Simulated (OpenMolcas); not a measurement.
# C, step by step

Aim: a series of 9 runs (ROHF/cc-pVDZ, CASSCF(4,4)/cc-pVDZ, CASPT2(4,4)/cc-pVDZ, CASPT2[IPEA 0](4,4)/cc-pVDZ, SC-NEVPT2(4,4)/cc-pVDZ, PC-NEVPT2(4,4)/cc-pVDZ, MC-PDFT[tPBE](4,4)/cc-pVDZ, MC-PDFT[ftPBE](4,4)/cc-pVDZ, and more) of C. 

Program for the calculation: OpenMolcas 26.06.

88 further runs of the same task are left out: 88 set aside as unsound or not needed.

## (1) The energy at ROHF/cc-pVDZ (run 1)

Input file step1.input:

```
>>> EXPORT MOLCAS_PRINT=2
&GATEWAY
BasLib
$CurrDir
BasisSet
C.cc-pVDZ....
C1 0.000000 0.000000 0.000000 angstrom
End of Basis
&SEWARD
&SCF
UHF
Spin
3
PrOrbitals
1 1
&RASSCF
FileOrb
$Project.UnaOrb
Spin
3
Nactel
2 0 0
Inactive
2
Ras2
2
OutOrbitals
Canonical
OrbListing
Nothing
```

The basis set cc-pVDZ is read from a file made from the Basis Set Exchange's data (not shown).

On the command line:

```console
$ export MOLCAS_MEM=1860
$ pymolcas step1.input > step1.log
```

Output (excerpt; [...] marks lines left out):

```text
--- Start Module: gateway ---
[...]
--- Stop Module: gateway /rc=_RC_ALL_IS_WELL_ ---
[...]
      Basis functions           14
[...]
--- Start Module: scf ---
[...]
       Convergence after  19 Iterations
[...]
::    Total SCF energy                                -37.6865444373
[...]
      Total spin, S                                     1.0021033838
[...]
--- Stop Module: scf /rc=_RC_ALL_IS_WELL_ ---
[...]
--- Start Module: rasscf ---
[...]
      Number of active orbitals                  2
[...]
      Spin quantum number                      1.0
[...]
      Active orbitals                            2
[...]
      Number of CSFs                             1
[...]
      Number of root(s) required                 1
[...]
      Convergence after  7 iterations
[...]
      printout of CI-coefficients larger than  0.05 for root  1
      energy=     -37.682418
      conf/sym  11     Coeff  Weight
             1  uu   1.00000 1.00000
      Natural orbitals and occupation numbers for root  1
      sym 1:   1.000000   1.000000
      ************************************************************************************************************************
      *                                                    Final results                                                     *
[...]
::    RASSCF root number  1 Total energy:    -37.68241788
[...]
      Total electronic charge=    6.000000
      Total            charge=    0.000000
[...]
      Dipole Moment (debye):
      Origin of the operator (angstrom)=    0.0000    0.0000    0.0000
                   X=  1.2403E-14               Y= -2.4853E-14               Z= -3.2715E-13           Total=  3.2833E-13
      Quadrupole Moment (debye*angstrom):
[...]
--- Stop Module: rasscf /rc=_RC_ALL_IS_WELL_ ---
[...]
```

Wall time 3.9 s (1 thread of Arm Neoverse N1, shared host); peak memory 0.37 GiB.

## (2) The C atom: the energy at CASSCF(4,4)/cc-pVDZ (run 2)

Input file step2.input:

```
&GATEWAY
  BasLib
  $CurrDir
  BasisSet
  C.cc-pVDZ....
  C1 0.000000 0.000000 0.000000 angstrom
  End of Basis

&SEWARD

&RASSCF
  FileOrb
  $CurrDir/step1.RasOrb
  Spin
  3
  Nactel
  4 0 0
  Inactive
  1
  Ras2
  4
  OrbListing
  Nothing
  OrbAppear
  Compact
```

The basis set cc-pVDZ is read from a file made from the Basis Set Exchange's data (not shown).

On the command line:

```console
$ export MOLCAS_MEM=1860
$ pymolcas step2.input > step2.log
```

Output (excerpt; [...] marks lines left out):

```text
--- Start Module: gateway ---
[...]
--- Stop Module: gateway /rc=_RC_ALL_IS_WELL_ ---
--- Start Module: seward ---
[...]
      Basis functions           14
--- Stop Module: seward /rc=_RC_ALL_IS_WELL_ ---
[...]
--- Start Module: rasscf ---
[...]
      Number of active orbitals                  4
[...]
      Spin quantum number                      1.0
[...]
      Active orbitals                            4
[...]
      Number of CSFs                            15
[...]
      Number of root(s) required                 1
[...]
      Convergence after  8 iterations
[...]
      printout of CI-coefficients larger than  0.05 for root  1
      energy=     -37.701087
      conf/sym  1111     Coeff  Weight
             1  2uu0  -0.98864 0.97741
            15  0uu2   0.15031 0.02259
      Natural orbitals and occupation numbers for root  1
      sym 1:   1.954816   1.000000   1.000000   0.045184
      ************************************************************************************************************************
      *                                                    Final results                                                     *
[...]
::    RASSCF root number  1 Total energy:    -37.70108663
[...]
      Total electronic charge=    6.000000
      Total            charge=   -0.000000
[...]
      Dipole Moment (debye):
      Origin of the operator (angstrom)=    0.0000    0.0000    0.0000
                   X= -2.3364E-14               Y= -6.3028E-14               Z= -1.9227E-13           Total=  2.0368E-13
      Quadrupole Moment (debye*angstrom):
[...]
--- Stop Module: rasscf /rc=_RC_ALL_IS_WELL_ ---
[...]
```

Wall time 2.8 s (1 thread of Arm Neoverse N1, shared host); peak memory 0.37 GiB.

Runs 3 to 8 aren't shown in full; the table further down has their settings and results.

## (3) The C atom: a single-point energy at MRCI(4,4)/cc-pVDZ (run 9)

Input file step9.inp:

```
&GATEWAY
BasLib = $CurrDir
BasisSet
C.cc-pVDZ....
C1 0.000000 0.000000 0.000000 angstrom
End of Basis
&SEWARD
&RASSCF
FileOrb = $CurrDir/step2.RasOrb
Spin = 3
Nactel = 4 0 0
Inactive = 1
Ras2 = 4
OrbListing = Nothing
OrbAppear = Compact
&MOTRA
LumOrb
Frozen = 1
&GUGA
Electrons = 4
Spin = 3
Inactive = 0
Active = 4
CIAll = 1
&MRCI
SDCI
```

The basis set cc-pVDZ is read from a file made from the Basis Set Exchange's data (not shown).

Run the same way, it converges to -37.76033 Eh (log not shown).

## (4) All runs side by side

```
run                        level   active rule  inactive  energy (Eh)  dipole moment (D) of the reference  wall time
  1                 ROHF/cc-pVDZ             –         –   -37.682418                                0.00      3.9 s
  2          CASSCF(4,4)/cc-pVDZ  full valence         1   -37.701087                                0.00      2.8 s
  3          CASPT2(4,4)/cc-pVDZ  full valence         1   -37.747404                                0.00      2.8 s
  4  CASPT2[IPEA 0](4,4)/cc-pVDZ  full valence         1   -37.752602                                0.00      2.8 s
  5       SC-NEVPT2(4,4)/cc-pVDZ  full valence         1   -37.746556                                0.00      2.8 s
  6       PC-NEVPT2(4,4)/cc-pVDZ  full valence         1   -37.746648                                0.00      2.8 s
  7   MC-PDFT[tPBE](4,4)/cc-pVDZ  full valence         1   -37.788348                                0.00        3 s
  8  MC-PDFT[ftPBE](4,4)/cc-pVDZ  full valence         1   -37.799770                                0.00        3 s
  9            MRCI(4,4)/cc-pVDZ  full valence         1   -37.760327                                0.00      2.9 s
```

## (5) Summary of results

| quantity | value |
| --- | --- |
| C atom, run 9: total energy | -37.76033 Eh |
| C atom, run 9: dipole moment (CASSCF density) | 0.00 D |

Below the ROHF energy at the same shape and in the same basis (cc-pVDZ): CASSCF(4,4) -18.7 mEh; CASPT2(4,4) -65.0 mEh; CASPT2[IPEA 0](4,4) -70.2 mEh; SC-NEVPT2(4,4) -64.1 mEh; PC-NEVPT2(4,4) -64.2 mEh; MRCI(4,4) -77.9 mEh. Active-space methods hold only the correlation inside their space unless a perturbation or CI step follows. All runs together took 27 s, the longest 3.9 s.
